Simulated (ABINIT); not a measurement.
CsTi:

```
Cs Ti
1.0
     0.00000    3.00960    3.00960
     3.00960    0.00000    3.00960
     3.00960    3.00960    0.00000
Cs Ti
1 1
Direct
  0.00000 0.00000 0.00000
  0.50000 0.50000 0.50000
```

The cell was built by a generator and needn't be a form met in nature.

| Item | Value |
| --- | --- |
| Program | ABINIT 10.8.3 (patched build) |
| Task | relaxation of cell and atoms |
| Functional | PBE |
| Potentials or basis | JTH PAW PBE v2.0 |
| Cutoff | 544 eV |
| k mesh | 8 × 8 × 8 |
| Occupations | fermi-dirac, width 0.05 eV |
| Spin | no spin polarisation |

At the start: pressure 6.0 GPa; volume 27.26 Å³/atom.

Problem. How do energy, volume and symmetry change on relaxing?

Solution. Over 5 steps the energy falls by 251.2 meV/atom and the volume is 50.95 Å³/atom (+86.9 %); space group Fm-3m (No. 225, to 0.05 Å).

Step by step:
| step | energy change (eV) | largest force (eV/Å) | pressure (GPa) | volume (Å³) |
| --- | --- | --- | --- | --- |
| 1 | 0.0000 | 0.0000 | 6.00 | 54.52 |
| 2 | -0.0360 | 0.0000 | 5.47 | 55.53 |
| 3 | -0.3362 | 0.0000 | 2.03 | 69.62 |
| 4 | -0.4599 | 0.0000 | 0.90 | 83.65 |
| 5 | -0.5025 | 0.0000 | -0.02 | 101.90 |

Final structure:
```yaml
crystal:
  lattice:
    - [0.00000, 3.70725, 3.70725]
    - [3.70725, 0.00000, 3.70725]
    - [3.70725, 3.70725, 0.00000]
  atoms:
    - { symbol: Cs, position: [0.00000, 0.00000, 0.00000] }
    - { symbol: Ti, position: [0.50000, 0.50000, 0.50000] }
```

Caveat: the volume moved by over 15 %.

The PBE cell relaxation behind this (2 atoms in its input) took 3.6 min of wall time on one thread of Arm Neoverse V1. Launch command: `abinit run.abi > log 2>&1`. The host was shared with other jobs, which can slow a run.
